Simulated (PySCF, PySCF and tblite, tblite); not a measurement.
# CH2=CFCOOEt (C5H7FO2): conformers and averaged spectra

Which conformers does CH2=CFCOOEt (C5H7FO2) (`C=C(F)C(=O)OCC`) populate, and what do their averaged NMR parameters look like?

Computed with tblite 0.8.0 (tight binding) and PySCF 2.14.0 (DFT, with response routines of our own); each step states its level. Atoms count from 0 throughout.

## 1. The molecule as given

15 atoms, charge 0, multiplicity 1; geometry from: MMFF94s geometry.

Bonds of the start (Å): C0–C1 1.34, C0–H8 1.08, C0–H9 1.08, C1–C3 1.48, C1–F2 1.36, C3–O4 1.21, C3–O5 1.37, C6–C7 1.52, C6–H10 1.10, C6–H11 1.09, C7–H12 1.10, C7–H13 1.10, C7–H14 1.09, O5–C6 1.43.

## 2. GFN2-xTB relaxation, conformer 1

What the job is given:

```
{"job": {"xc": "GFN2-xTB", "basis": "xTB", "kind": "relax"}, "charge": 0, "multiplicity": 1}
C      3.114800    -0.372000    -0.245500
C      1.847900    -0.771400    -0.036100
F      1.623400    -1.843600     0.772000
C      0.671200    -0.100300    -0.631800
O      0.726600     0.863300    -1.353800
O     -0.462100    -0.743900    -0.220500
C     -1.688500    -0.206300    -0.725800
C     -2.176800     0.912400     0.182400
H      3.942000    -0.894300     0.216200
H      3.316400     0.482800    -0.875600
H     -2.418800    -1.030300    -0.726100
H     -1.586400     0.125900    -1.757400
H     -2.290800     0.554900     1.219200
H     -3.147400     1.281700    -0.167300
H     -1.476000     1.749000     0.198600
```

On the command line:

```console
$ OMP_NUM_THREADS=1 python ens_run.py task.json out
```

The driver reads the study from task.json and runs its stages one after another.

Output:

```text
step      E/eV     max force
  0    -737.76900    1.453
  1    -737.82991    0.891
  2    -737.84357    0.370
  3    -737.84940    0.209
  4    -737.85322    0.166
  5    -737.85519    0.256
  6    -737.85691    0.110
  7    -737.85765    0.048
  8    -737.85802    0.061
  9    -737.85839    0.052
 10    -737.85863    0.039
 11    -737.85863    0.039
 12    -737.85873    0.037
 13    -737.85894    0.040
 14    -737.85902    0.037
 15    -737.85914    0.040
 16    -737.85928    0.045
 17    -737.85938    0.037
 18    -737.85948    0.027
 19    -737.85957    0.033
 20    -737.85965    0.036
 21    -737.85974    0.029
 22    -737.85982    0.022
 23    -737.85988    0.018
 24    -737.85992    0.020
 25    -737.85996    0.020
 26    -737.86002    0.020
 27    -737.86008    0.024
 28    -737.86014    0.022
 29    -737.86018    0.016
 30    -737.86019    0.009
 31    -737.86020    0.007
 32    -737.86020    0.005
 33    -737.86021    0.005
 34    -737.86021    0.005
 35    -737.86021    0.004
 36    -737.86022    0.004
 37    -737.86022    0.003
```

Gain 0.091 eV; displacement 0.03 Å root mean square.

GFN2-xTB relaxation, conformer 2:

What the job is given:

```
{"job": {"xc": "GFN2-xTB", "basis": "xTB", "kind": "relax"}, "charge": 0, "multiplicity": 1}
C      3.269000    -0.288500     0.165100
C      1.977600    -0.592700    -0.076500
F      1.666600    -1.823800    -0.532300
C      0.865200     0.356400     0.157900
O      0.998500     1.487000     0.594900
O     -0.313600    -0.249500    -0.161600
C     -1.460200     0.583200     0.025200
C     -2.681400    -0.211000    -0.368100
H      4.046900    -1.015800    -0.019300
H      3.539700     0.690500     0.547300
H     -1.382100     1.473200    -0.599900
H     -1.542000     0.869900     1.083700
H     -2.777100    -1.123500     0.242100
H     -2.611500    -0.534600    -1.420400
H     -3.600100     0.387200    -0.243600
```

Output:

```text
step      E/eV     max force
  0    -737.73204    1.648
  1    -737.81007    1.073
  2    -737.82870    0.510
  3    -737.83330    0.179
  4    -737.83485    0.146
  5    -737.83599    0.113
  6    -737.83704    0.067
  7    -737.83740    0.050
  8    -737.83765    0.038
  9    -737.83765    0.038
 10    -737.83776    0.032
 11    -737.83799    0.051
 12    -737.83809    0.048
 13    -737.83823    0.039
 14    -737.83844    0.064
 15    -737.83862    0.045
 16    -737.83886    0.042
 17    -737.83903    0.034
 18    -737.83909    0.018
 19    -737.83913    0.018
 20    -737.83917    0.018
 21    -737.83919    0.013
 22    -737.83920    0.011
 23    -737.83921    0.008
 24    -737.83921    0.010
 25    -737.83922    0.007
 26    -737.83922    0.003
```

Gain 0.107 eV; displacement 0.03 Å root mean square.

GFN2-xTB relaxation, conformer 3:

What the job is given:

```
{"job": {"xc": "GFN2-xTB", "basis": "xTB", "kind": "relax"}, "charge": 0, "multiplicity": 1}
C      2.668700     0.084700    -0.738100
C      1.993500     0.767200     0.198800
F      2.620600     1.792600     0.829400
C      0.613300     0.504000     0.666500
O      0.057600     1.151200     1.551400
O      0.065500    -0.556300     0.004500
C     -1.269100    -0.902700     0.378400
C     -2.261000    -0.081000    -0.410200
H      3.678000     0.371400    -0.994500
H      2.213700    -0.750500    -1.261000
H     -1.428800    -0.792600     1.459300
H     -1.402800    -1.971300     0.152200
H     -2.163600     0.983400    -0.189800
H     -3.287900    -0.387300    -0.182100
H     -2.102100    -0.204800    -1.486800
```

Output:

```text
step      E/eV     max force
  0    -737.70036    2.184
  1    -737.74095    2.401
  2    -737.77614    0.290
  3    -737.78165    0.255
  4    -737.78766    0.201
  5    -737.79078    0.171
  6    -737.79397    0.084
  7    -737.79462    0.056
  8    -737.79508    0.053
  9    -737.79547    0.053
 10    -737.79575    0.036
 11    -737.79575    0.036
 12    -737.79585    0.027
 13    -737.79606    0.051
 14    -737.79614    0.030
 15    -737.79629    0.045
 16    -737.79641    0.047
 17    -737.79650    0.033
 18    -737.79659    0.027
 19    -737.79665    0.024
 20    -737.79668    0.017
 21    -737.79671    0.013
 22    -737.79674    0.021
 23    -737.79676    0.017
 24    -737.79677    0.009
 25    -737.79677    0.009
 26    -737.79678    0.016
 27    -737.79680    0.021
 28    -737.79683    0.020
 29    -737.79684    0.014
 30    -737.79686    0.010
 31    -737.79687    0.013
 32    -737.79689    0.013
 33    -737.79690    0.013
 34    -737.79691    0.012
 35    -737.79692    0.009
 36    -737.79693    0.008
 37    -737.79694    0.009
 38    -737.79694    0.009
 39    -737.79695    0.007
 40    -737.79695    0.006
 41    -737.79696    0.005
 42    -737.79696    0.006
 43    -737.79696    0.009
 44    -737.79697    0.008
 45    -737.79697    0.004
 46    -737.79697    0.006
 47    -737.79698    0.010
 48    -737.79699    0.015
 49    -737.79700    0.016
 50    -737.79701    0.010
 51    -737.79702    0.005
 52    -737.79702    0.007
 53    -737.79703    0.009
 54    -737.79703    0.008
 55    -737.79703    0.003
```

The energy fell by 0.097 eV, and the atoms moved 0.03 Å (root mean square).

## 3. GFN2-xTB relaxation, conformer 4

What the job is given:

```
{"job": {"xc": "GFN2-xTB", "basis": "xTB", "kind": "relax"}, "charge": 0, "multiplicity": 1}
C      2.593600     0.634400    -0.536800
C      2.189700    -0.554400    -0.093300
F      3.139400    -1.500200     0.185500
C      0.796100    -0.983000     0.161100
O      0.496300    -2.102300     0.592400
O     -0.086300     0.005400    -0.123700
C     -1.452900    -0.337400     0.096400
C     -2.302100     0.862600    -0.259600
H      3.644600     0.836800    -0.682200
H      1.873900     1.425300    -0.760900
H     -1.608400    -0.598100     1.153100
H     -1.729800    -1.197400    -0.528800
H     -2.156800     1.140700    -1.300400
H     -2.029100     1.725500     0.341200
H     -3.372500     0.650000    -0.109100
```

Output:

```text
step      E/eV     max force
  0    -737.67597    2.595
  1    -737.71901    2.881
  2    -737.76517    0.292
  3    -737.76912    0.144
  4    -737.77127    0.096
  5    -737.77221    0.117
  6    -737.77339    0.086
  7    -737.77379    0.054
  8    -737.77406    0.047
  9    -737.77437    0.056
 10    -737.77462    0.039
 11    -737.77462    0.039
 12    -737.77471    0.029
 13    -737.77479    0.035
 14    -737.77483    0.022
 15    -737.77492    0.031
 16    -737.77499    0.037
 17    -737.77504    0.021
 18    -737.77509    0.015
 19    -737.77514    0.021
 20    -737.77517    0.018
 21    -737.77520    0.012
 22    -737.77523    0.019
 23    -737.77525    0.021
 24    -737.77527    0.016
 25    -737.77529    0.011
 26    -737.77532    0.013
 27    -737.77534    0.015
 28    -737.77537    0.016
 29    -737.77540    0.014
 30    -737.77543    0.015
 31    -737.77546    0.013
 32    -737.77548    0.014
 33    -737.77550    0.013
 34    -737.77551    0.007
 35    -737.77552    0.007
 36    -737.77553    0.006
 37    -737.77553    0.008
 38    -737.77554    0.009
 39    -737.77556    0.011
 40    -737.77557    0.010
 41    -737.77558    0.007
 42    -737.77558    0.006
 43    -737.77559    0.005
 44    -737.77559    0.005
 45    -737.77559    0.004
 46    -737.77560    0.005
 47    -737.77560    0.002
```

Gain 0.100 eV; displacement 0.03 Å root mean square.

## 4. Shieldings, conformer 1: PBE0/pcSseg-1

What the job is given:

```
{"job": {"xc": "PBE0", "basis": "pcSseg-1", "kind": "nmr", "pop": true}, "charge": 0, "multiplicity": 1}
C      3.101799    -0.372592    -0.244380
C      1.863496    -0.785704    -0.022279
F      1.610226    -1.846620     0.764178
C      0.657260    -0.129224    -0.605930
O      0.723113     0.836584    -1.325097
O     -0.460569    -0.745220    -0.243510
C     -1.691728    -0.200116    -0.719583
C     -2.181797     0.921370     0.184673
H      3.951169    -0.866452     0.192103
H      3.262690     0.479050    -0.878910
H     -2.389856    -1.039376    -0.721714
H     -1.543380     0.169761    -1.739477
H     -2.281316     0.563478     1.206552
H     -3.148049     1.273389    -0.164556
H     -1.477471     1.749663     0.166539
```

Output:

```text
coarse grid: 13032 points
cycle   1  E = -444.2347711637  dE =  1.268e+00  |g| = 9.883e-01  |ddm| = 3.406e+00
cycle   2  E = -443.8113551870  dE =  4.234e-01  |g| = 1.812e+00  |ddm| = 1.997e+00
cycle   3  E = -444.3969907297  dE = -5.856e-01  |g| = 3.045e-01  |ddm| = 1.485e+00
cycle   4  E = -444.4129092922  dE = -1.592e-02  |g| = 1.063e-01  |ddm| = 2.720e-01
cycle   5  E = -444.4147065985  dE = -1.797e-03  |g| = 2.473e-02  |ddm| = 6.736e-02
cycle   6  E = -444.4148394952  dE = -1.329e-04  |g| = 5.640e-03  |ddm| = 2.034e-02
cycle   7  E = -444.4148458375  dE = -6.342e-06  |g| = 1.406e-03  |ddm| = 4.257e-03
final grid: 127664 points
cycle   8  E = -444.4898519592  dE = -2.711e-05  |g| = 1.306e-02  |ddm| = 2.620e-02
cycle   9  E = -444.4898090819  dE =  4.288e-05  |g| = 2.031e-02  |ddm| = 2.140e-02
cycle  10  E = -444.4898830011  dE = -7.392e-05  |g| = 2.454e-03  |ddm| = 1.380e-02
cycle  11  E = -444.4898840792  dE = -1.078e-06  |g| = 5.040e-04  |ddm| = 1.722e-03
cycle  12  E = -444.4898841203  dE = -4.109e-08  |g| = 1.820e-04  |ddm| = 4.636e-04
cycle  13  E = -444.4898841270  dE = -6.711e-09  |g| = 2.965e-05  |ddm| = 1.410e-04
cycle  14  E = -444.4898841272  dE = -1.801e-10  |g| = 1.063e-05  |ddm| = 3.058e-05
converged SCF energy = -444.4898841272

GIAO shielding tensors (ppm)
atom      isotropic    diamagn.    paramagn.     s11        s22        s33       span
  0 C       76.117     257.125    -181.008    -30.088     88.066    170.374    200.463
  1 C       21.240     248.828    -227.588    -79.688     71.471     71.937    151.626
  2 F      290.402     475.188    -184.786    193.263    298.098    379.845    186.582
  3 C       19.477     252.635    -233.157    -76.772     62.809     72.396    149.168
  4 O      -70.530     404.221    -474.751   -321.946   -215.108    325.465    647.411
  5 O      123.496     403.315    -279.819    -49.195    167.576    252.108    301.303
  6 C      123.525     244.865    -121.340     83.046    121.084    166.444     83.398
  7 C      170.358     249.122     -78.764    150.611    174.051    186.413     35.801
  8 H       26.143      27.692      -1.550     23.580     24.949     29.900      6.320
  9 H       25.607      30.860      -5.252     23.629     23.891     29.302      5.674
 10 H       27.666      29.313      -1.647     22.468     27.656     32.875     10.407
 11 H       26.631      30.363      -3.732     22.854     26.694     30.344      7.490
 12 H       30.380      30.492      -0.112     26.484     28.541     36.114      9.630
 13 H       30.767      27.996       2.771     26.819     27.511     37.971     11.152
 14 H       29.992      31.466      -1.475     25.397     30.052     34.525      9.128
```

Run time: 18 s. Hardware: 1 thread of Arm Neoverse V2, shared host; peak memory 0.81 GiB.

In short: HOMO -8.04 eV, LUMO -1.44 eV; dipole 0.81 D.

## 5. Shieldings, conformer 2: PBE0/pcSseg-1

What the job is given:

```
{"job": {"xc": "PBE0", "basis": "pcSseg-1", "kind": "nmr", "pop": false}, "charge": 0, "multiplicity": 1}
C      3.258660    -0.292916     0.163654
C      1.993326    -0.605271    -0.069807
F      1.647147    -1.817280    -0.538630
C      0.854404     0.330424     0.158469
O      0.998103     1.452935     0.576286
O     -0.309432    -0.222406    -0.151516
C     -1.472128     0.587634     0.029867
C     -2.685532    -0.226415    -0.375123
H      4.056382    -0.992068    -0.011697
H      3.494698     0.685614     0.538349
H     -1.369678     1.490511    -0.582653
H     -1.525197     0.895027     1.080365
H     -2.760003    -1.118162     0.241084
H     -2.601319    -0.530257    -1.414862
H     -3.583844     0.370622    -0.249179
```

Output:

```text
coarse grid: 13032 points
cycle   1  E = -444.2339649639  dE =  1.271e+00  |g| = 9.905e-01  |ddm| = 3.403e+00
cycle   2  E = -443.8082138785  dE =  4.258e-01  |g| = 1.816e+00  |ddm| = 1.987e+00
cycle   3  E = -444.3976110323  dE = -5.894e-01  |g| = 3.001e-01  |ddm| = 1.469e+00
cycle   4  E = -444.4129894777  dE = -1.538e-02  |g| = 1.068e-01  |ddm| = 2.692e-01
cycle   5  E = -444.4148146228  dE = -1.825e-03  |g| = 2.426e-02  |ddm| = 6.708e-02
cycle   6  E = -444.4149428882  dE = -1.283e-04  |g| = 5.476e-03  |ddm| = 2.029e-02
cycle   7  E = -444.4149487683  dE = -5.880e-06  |g| = 1.441e-03  |ddm| = 3.898e-03
final grid: 127664 points
cycle   8  E = -444.4900825241  dE = -2.573e-05  |g| = 1.331e-02  |ddm| = 2.596e-02
cycle   9  E = -444.4900361811  dE =  4.634e-05  |g| = 2.091e-02  |ddm| = 2.168e-02
cycle  10  E = -444.4901144907  dE = -7.831e-05  |g| = 2.741e-03  |ddm| = 1.418e-02
cycle  11  E = -444.4901158346  dE = -1.344e-06  |g| = 5.108e-04  |ddm| = 1.850e-03
cycle  12  E = -444.4901158774  dE = -4.285e-08  |g| = 1.739e-04  |ddm| = 4.635e-04
cycle  13  E = -444.4901158836  dE = -6.187e-09  |g| = 3.145e-05  |ddm| = 1.398e-04
cycle  14  E = -444.4901158838  dE = -2.035e-10  |g| = 1.034e-05  |ddm| = 3.147e-05
converged SCF energy = -444.4901158838

GIAO shielding tensors (ppm)
atom      isotropic    diamagn.    paramagn.     s11        s22        s33       span
  0 C       76.419     256.925    -180.506    -29.701     88.537    170.421    200.122
  1 C       21.454     247.894    -226.440    -79.612     71.855     72.118    151.730
  2 F      290.273     475.941    -185.668    193.392    298.735    378.691    185.299
  3 C       19.435     251.622    -232.187    -76.295     63.327     71.273    147.568
  4 O      -81.747     403.999    -485.746   -331.910   -229.211    315.879    647.789
  5 O      122.723     403.852    -281.129    -57.680    212.838    213.011    270.692
  6 C      122.300     245.496    -123.196     99.405    106.261    161.234     61.829
  7 C      171.084     246.821     -75.737    157.439    170.552    185.261     27.822
  8 H       26.159      27.622      -1.463     23.579     24.963     29.934      6.356
  9 H       25.629      30.515      -4.886     23.688     23.933     29.267      5.578
 10 H       27.435      31.219      -3.784     22.723     27.879     31.703      8.980
 11 H       27.429      31.315      -3.886     22.722     27.885     31.680      8.958
 12 H       30.130      29.561       0.568     26.264     28.265     35.860      9.596
 13 H       30.129      29.488       0.641     26.258     28.277     35.853      9.595
 14 H       30.515      27.151       3.364     26.293     27.804     37.450     11.157
```

Wall time 16 s (1 thread of Arm Neoverse V2, shared host); peak memory 0.86 GiB.

Key values: HOMO -8.03 eV, LUMO -1.42 eV; dipole 0.89 D.

## 6. Shieldings, conformer 3: PBE0/pcSseg-1

What the job is given:

```
{"job": {"xc": "PBE0", "basis": "pcSseg-1", "kind": "nmr", "pop": false}, "charge": 0, "multiplicity": 1}
C      2.655333     0.081920    -0.734354
C      2.002118     0.753540     0.201459
F      2.583404     1.785683     0.835444
C      0.605342     0.496166     0.665070
O      0.037667     1.151547     1.496854
O      0.083969    -0.562072     0.037046
C     -1.264467    -0.905693     0.372960
C     -2.263194    -0.070814    -0.414849
H      3.662282     0.345076    -1.007103
H      2.183252    -0.741249    -1.235253
H     -1.410455    -0.757757     1.447755
H     -1.353046    -1.965326     0.125860
H     -2.166391     0.978155    -0.146384
H     -3.272035    -0.399951    -0.184124
H     -2.088192    -0.181234    -1.482292
```

Output:

```text
coarse grid: 13032 points
cycle   1  E = -444.2318624590  dE =  1.262e+00  |g| = 9.894e-01  |ddm| = 3.428e+00
cycle   2  E = -443.8015909447  dE =  4.303e-01  |g| = 1.828e+00  |ddm| = 1.912e+00
cycle   3  E = -444.3968024950  dE = -5.952e-01  |g| = 2.932e-01  |ddm| = 1.421e+00
cycle   4  E = -444.4112571149  dE = -1.445e-02  |g| = 1.093e-01  |ddm| = 2.532e-01
cycle   5  E = -444.4132024489  dE = -1.945e-03  |g| = 2.774e-02  |ddm| = 7.700e-02
cycle   6  E = -444.4133680318  dE = -1.656e-04  |g| = 7.587e-03  |ddm| = 2.550e-02
cycle   7  E = -444.4133792605  dE = -1.123e-05  |g| = 2.820e-03  |ddm| = 7.145e-03
cycle   8  E = -444.4133810325  dE = -1.772e-06  |g| = 6.226e-04  |ddm| = 2.226e-03
final grid: 127664 points
cycle   9  E = -444.4889993322  dE = -2.791e-05  |g| = 1.359e-02  |ddm| = 2.940e-02
cycle  10  E = -444.4889531070  dE =  4.623e-05  |g| = 2.103e-02  |ddm| = 2.162e-02
cycle  11  E = -444.4890331386  dE = -8.003e-05  |g| = 2.577e-03  |ddm| = 1.397e-02
cycle  12  E = -444.4890343337  dE = -1.195e-06  |g| = 5.354e-04  |ddm| = 1.837e-03
cycle  13  E = -444.4890343804  dE = -4.670e-08  |g| = 1.674e-04  |ddm| = 4.519e-04
cycle  14  E = -444.4890343862  dE = -5.729e-09  |g| = 3.211e-05  |ddm| = 1.386e-04
cycle  15  E = -444.4890343864  dE = -2.266e-10  |g| = 8.803e-06  |ddm| = 3.309e-05
converged SCF energy = -444.4890343864

GIAO shielding tensors (ppm)
atom      isotropic    diamagn.    paramagn.     s11        s22        s33       span
  0 C       76.352     259.326    -182.975    -29.889     91.683    167.262    197.152
  1 C       21.692     250.678    -228.987    -77.674     67.891     74.859    152.533
  2 F      285.304     469.130    -183.826    189.468    292.742    373.701    184.233
  3 C       20.954     254.263    -233.309    -79.842     67.602     75.101    154.943
  4 O      -89.314     402.326    -491.640   -370.612   -244.792    347.462    718.074
  5 O      133.013     404.884    -271.871    -36.216    195.587    239.669    275.885
  6 C      122.959     245.012    -122.053     82.082    120.280    166.515     84.433
  7 C      170.512     249.207     -78.695    150.767    174.257    186.511     35.744
  8 H       26.027      27.230      -1.203     23.802     24.682     29.595      5.793
  9 H       25.769      33.365      -7.596     23.682     24.008     29.616      5.933
 10 H       26.627      30.733      -4.107     22.839     26.644     30.397      7.558
 11 H       27.743      30.198      -2.455     22.508     27.797     32.924     10.417
 12 H       29.909      31.100      -1.191     25.245     30.033     34.450      9.205
 13 H       30.777      28.156       2.620     26.816     27.538     37.976     11.160
 14 H       30.452      30.636      -0.184     26.615     28.625     36.115      9.500
```

Run time: 16 s. Hardware: 1 thread of Arm Neoverse V2, shared host; peak memory 0.86 GiB.

Key values: HOMO -8.09 eV, LUMO -1.47 eV; dipole 3.41 D.

[end of part 1 of 3]
